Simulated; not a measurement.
# SrPb3: the cost of one run

Computed with an electronic-structure code (DFT r2SCAN, scalar-relativistic, plane waves, PAW, unless a step's input says otherwise).

1 further run of the same task is left out (set aside as unsound or not needed). Runs told in other sessions of the task aren't counted.

## 1. The starting structure

Symmetry: Pm-3m, No. 221, cubic system. Conventional cell: a = 4.914 Å, b = 4.914 Å, c = 4.914 Å, α = 90.00°, β = 90.00°, γ = 90.00°. Around Ca (site symmetry m-3m) lie 12 Pb at 3.47 Å. Pb (site symmetry 4/mmm) is surrounded by 4 Ca at 3.47 Å and 8 Pb at 3.47 Å.

Coordinates:

```
CELL_PARAMETERS angstrom
4.91399 0.00000 0.00000
0.00000 4.91399 0.00000
0.00000 0.00000 4.91399
ATOMIC_POSITIONS crystal
Ca 0.00000 0.00000 0.00000
Pb 0.00000 0.50000 0.50000
Pb 0.50000 0.00000 0.50000
Pb 0.50000 0.50000 0.00000
```

This cell was relaxed beforehand with the same method: volume 29.66 Å³/atom, gap on the mesh none (metal).

## 2. Swap Ca → Sr

SrPb3 starts from the relaxed positions of CaPb3, with all lengths scaled by 1.021, a guess from tabulated radii.

## 3. Quick check of gap, pressure and forces (SrPb3)

The input, input.yaml:

```yaml
crystal:
  lattice:
    - [5.0183251979, 0.0, 0.0]
    - [0.0, 5.0183251979, 0.0]
    - [0.0, 0.0, 5.0183251979]
  atoms:
    - { symbol: Sr, position: [0.0, 0.0, 0.0] }
    - { symbol: Pb, position: [0.0, 0.5, 0.5] }
    - { symbol: Pb, position: [0.5, 0.0, 0.5] }
    - { symbol: Pb, position: [0.5, 0.5, 0.0] }
basis:
  ecutwfc: 500
kpoints:
  mp_grid: { grid: [4, 4, 4] }
hamiltonian:
  xc: r2scan
scf:
  occupations: { method: gaussian, width: 0.1 }
output:
  forces: true
  stress: true
  eigenvalues: true
```

On the command line:

```
$ dft run input.yaml --threads 1 --pin off --max-ram 2560MiB --backend cpu --events-out ev --progress --plain --runs-dir out
```

What time and memory should one allow on 1 thread of AMD EPYC 9R45 (Zen 5), shared host?

About 2.7 s, with a peak of 0.67 GiB.
